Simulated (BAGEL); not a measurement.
**GaH2Cl (SMILES [H][Ga]([H])[Cl]): levels of theory compared**

Wanted: a comparison of 4 runs (HF/STO-3G, HF/6-31G**, HF/def2-SVP, PBE0/6-31G**) of GaH2Cl. 

The calculation is run with BAGEL 1.2.2.

5 further runs of the same task are left out: 5 set aside as unsound or not needed.

## Step 1: The structure to begin with

GaH2Cl: 4 atoms, total charge 0, spin state singlet. As SMILES, `[H][Ga]([H])[Cl]`. Geometry: a GFN2-xTB relaxation, a rough one for these elements and not checked as a minimum.

Bond lengths: Ga1–Cl4 2.069 Å, Ga1–H2 1.564 Å, Ga1–H3 1.564 Å. Angles: H2–Ga1–Cl4 121.1°, H3–Ga1–Cl4 121.1°, H2–Ga1–H3 117.7°.

## Step 2: The energy at HF/STO-3G (run 1)

input.json

```json
{ "bagel": [

{
  "title": "molecule",
  "basis": "sto-3g",
  "df_basis": "qzvpp-jkfit",
  "angstrom": true,
  "geometry": [
    { "atom": "Ga", "xyz": [    0.057870,    0.096670,   -0.000620 ] },
    { "atom": "H", "xyz": [    1.622030,    0.103190,    0.012100 ] },
    { "atom": "H", "xyz": [   -0.675260,    1.478330,   -0.019590 ] },
    { "atom": "Cl", "xyz": [   -1.004640,   -1.678190,    0.008110 ] }
  ]
},
{
  "title": "hf",
  "df": false
},
{
  "title": "print",
  "file": "orbitals.molden",
  "orbitals": true
}

]}
```

On the command line:

```console
$ BAGEL_NUM_THREADS=1 BAGEL input.json > input.out
```

Standard output:

```text
* using 1 threads per process

  ===============================================================
  ===============================================================

  *** Geometry ***

  { "atom" : "Ga", "xyz" : [      0.109358,      0.182680,     -0.001172 ] },
  { "atom" : "H", "xyz" : [      3.065192,      0.195001,      0.022866 ] },
  { "atom" : "H", "xyz" : [     -1.276056,      2.793639,     -0.037020 ] },
  { "atom" : "Cl", "xyz" : [     -1.898494,     -3.171319,      0.015326 ] },

  Number of auxiliary basis functions:      430

  Since a DF basis is specified, we compute 2- and 3-index integrals:
    o Being stored without compression. Storage requirement is 0.003 GB

  Number of basis functions:       29
  Number of electrons      :       50

    * METHOD: MOLECULE                             0.12

  *** RHF ***

  === Nuclear Repulsion ===
   161.6548195164

      * DIIS with orbital gradients will be used.

  === RHF iteration (sto-3g) ===
      0      -2356.61284206          0.01400004           0.04
      1      -2356.66408128          0.00224823           0.04
      2      -2356.66667801          0.00053740           0.04
[... 11 lines of this table left out ...]
     14      -2356.66705629          0.00000001           0.04
    * SCF iteration converged.

    * Permanent dipole moment:
           (   -0.426198,    -0.711948,     0.003703) a.u.

    * METHOD: HF                                   0.67

    * METHOD: PRINT                                0.00

  ===============================================================
```

Wall time 1.2 s (1 thread of Intel Xeon 6975P-C (Granite Rapids), shared host); peak memory 0.08 GiB.

## Step 3: The energy at HF/6-31G(d,p) (spherical functions) (run 2)

input.json

```json
{ "bagel": [

{
  "title": "molecule",
  "basis": "6-31gss.json",
  "df_basis": "qzvpp-jkfit",
  "geometry": [
    { "atom": "Ga", "xyz": [  0.10935845,  0.18267982, -0.00117163 ] },
    { "atom": "H", "xyz": [  3.06519247,  0.19500084,  0.02286569 ] },
    { "atom": "H", "xyz": [ -1.27605646,  2.79363882, -0.03701973 ] },
    { "atom": "Cl", "xyz": [ -1.89849445, -3.17131949,  0.01532568 ] }
  ]
},
{
  "title": "hf",
  "df": false
},
{
  "title": "print",
  "file": "orbitals.molden",
  "orbitals": true
}

]}
```

The basis set 6-31G** is read from a file made from the Basis Set Exchange's data (not shown).

On the command line:

```console
$ BAGEL_NUM_THREADS=1 BAGEL input.json > input.out
```

Standard output:

```text
* using 1 threads per process

  ===============================================================
  ===============================================================

  *** Geometry ***

  { "atom" : "Ga", "xyz" : [      0.109358,      0.182680,     -0.001172 ] },
  { "atom" : "H", "xyz" : [      3.065192,      0.195001,      0.022866 ] },
  { "atom" : "H", "xyz" : [     -1.276056,      2.793639,     -0.037020 ] },
  { "atom" : "Cl", "xyz" : [     -1.898494,     -3.171319,      0.015326 ] },

  Number of auxiliary basis functions:      430

  Since a DF basis is specified, we compute 2- and 3-index integrals:
    o Being stored without compression. Storage requirement is 0.012 GB

  Number of basis functions:       60
  Number of electrons      :       50

    * METHOD: MOLECULE                             0.12

  *** RHF ***

  === Nuclear Repulsion ===
   161.6548196345

      * DIIS with orbital gradients will be used.

  === RHF iteration (6-31gss.json) ===
      0      -2382.14882056          0.02621482           0.64
      1      -2383.53388731          0.01578718           0.54
      2      -2383.63985289          0.00403588           0.56
      3      -2383.64754382          0.00143617           0.55
      4      -2383.64802569          0.00031353           0.51
      5      -2383.64806405          0.00007745           0.47
      6      -2383.64806859          0.00001363           0.47
      7      -2383.64806878          0.00000467           0.46
      8      -2383.64806880          0.00000123           0.45
      9      -2383.64806881          0.00000041           0.45
     10      -2383.64806881          0.00000020           0.45
     11      -2383.64806881          0.00000004           0.45
     12      -2383.64806881          0.00000001           0.43
     13      -2383.64806881          0.00000000           0.42
    * SCF iteration converged.

    * Permanent dipole moment:
           (   -0.306534,    -0.512051,     0.002822) a.u.

    * METHOD: HF                                   7.39

    * METHOD: PRINT                                0.00

  ===============================================================
```

Run time: 8.1 s. Hardware: 1 thread of Intel Xeon 6975P-C (Granite Rapids), shared host; peak memory 0.11 GiB.

Run 3 isn't shown in full; the table further down has it.

## Step 4: Energy and gradient at PBE0/6-31G(d,p) (density fitting with qzvpp-jkfit, spherical functions) (run 4)

dft.json

```json
{ "bagel" : [

{
  "title" : "molecule",
  "basis" : "6-31gss.json",
  "df_basis" : "qzvpp-jkfit",
  "angstrom" : true,
  "geometry" : [
    { "atom" : "Ga", "xyz" : [    0.057870,    0.096670,   -0.000620 ] },
    { "atom" : "H", "xyz" : [    1.622030,    0.103190,    0.012100 ] },
    { "atom" : "H", "xyz" : [   -0.675260,    1.478330,   -0.019590 ] },
    { "atom" : "Cl", "xyz" : [   -1.004640,   -1.678190,    0.008110 ] }
  ]
},
{
  "title" : "force",
  "method" : [
    { "title" : "ks", "xc_func" : "pbe0" }
  ]
}

]}
```

The basis set 6-31G** is read from a file made from the Basis Set Exchange's data (not shown).

On the command line:

```console
$ BAGEL_NUM_THREADS=1 BAGEL dft.json > dft.out
```

Standard output:

```text
* using 1 threads per process

  ===============================================================
  ===============================================================

  *** Geometry ***

  { "atom" : "Ga", "xyz" : [      0.109358,      0.182680,     -0.001172 ] },
  { "atom" : "H", "xyz" : [      3.065192,      0.195001,      0.022866 ] },
  { "atom" : "H", "xyz" : [     -1.276056,      2.793639,     -0.037020 ] },
  { "atom" : "Cl", "xyz" : [     -1.898494,     -3.171319,      0.015326 ] },

[... 14 lines left out ...]
    * Removing 5270 points whose weight is below 1.00e-10
[... 13 lines left out ...]
    * SCF iteration converged.
[... 1 line left out ...]
    * Permanent dipole moment:
           (   -0.266525,    -0.445223,     0.002409) a.u.

  * Nuclear energy gradient

    o Atom   0
        x         -0.0193060643
        y         -0.0322442054
        z          0.0001413650
    o Atom   1
        x         -0.0003417206
        y          0.0059635781
        z         -0.0000530407
    o Atom   2
        x          0.0054168295
        y          0.0025183240
        z          0.0000263507
    o Atom   3
        x          0.0142242449
        y          0.0237576046
        z         -0.0001123613
  * Gradient computed with                              1.80

    * METHOD: FORCE                                4.41

  ===============================================================
```

It took 5.1 s on 1 thread of Intel Xeon 6975P-C (Granite Rapids), shared host; peak memory 0.48 GiB.

## Step 5: All runs side by side

```tsv
run	level	integral approximation	task	energy (Eh)	dipole moment (D)	HOMO energy (eV)	LUMO energy (eV)	wall time
1	HF/STO-3G	none	energy	-2356.667056	2.11	-8.45	4.09	1.2 s
2	HF/6-31G** (spherical functions)	none	energy	-2383.648069	1.52	-11.45	0.97	8.1 s
3	HF/def2-SVP	none	energy	-2383.560088	1.17	-11.39	1.21	3.9 s
4	PBE0/6-31G** (density fitting with qzvpp-jkfit, spherical functions)	qzvpp-jkfit	gradient	-2385.581144	1.32	–	–	5.1 s
```

## Step 6: What came out

| quantity | value |
| --- | --- |
| run 4: total energy | -2385.58114 Eh |
| run 4: dipole moment | 1.32 D |
| run 4: largest force on an atom | 1.933 eV/Å |

In words: The dipole moment (its size) runs from 1.17 D (HF/def2-SVP) to 2.11 D (HF/STO-3G). Over runs 1, 2, 3 the HOMO–LUMO gap runs from 12.42 eV (HF/6-31G**) to 12.60 eV (HF/def2-SVP). In run 1 the basis is minimal, so the values are rough. All runs together took 18 s, the longest 8.1 s.
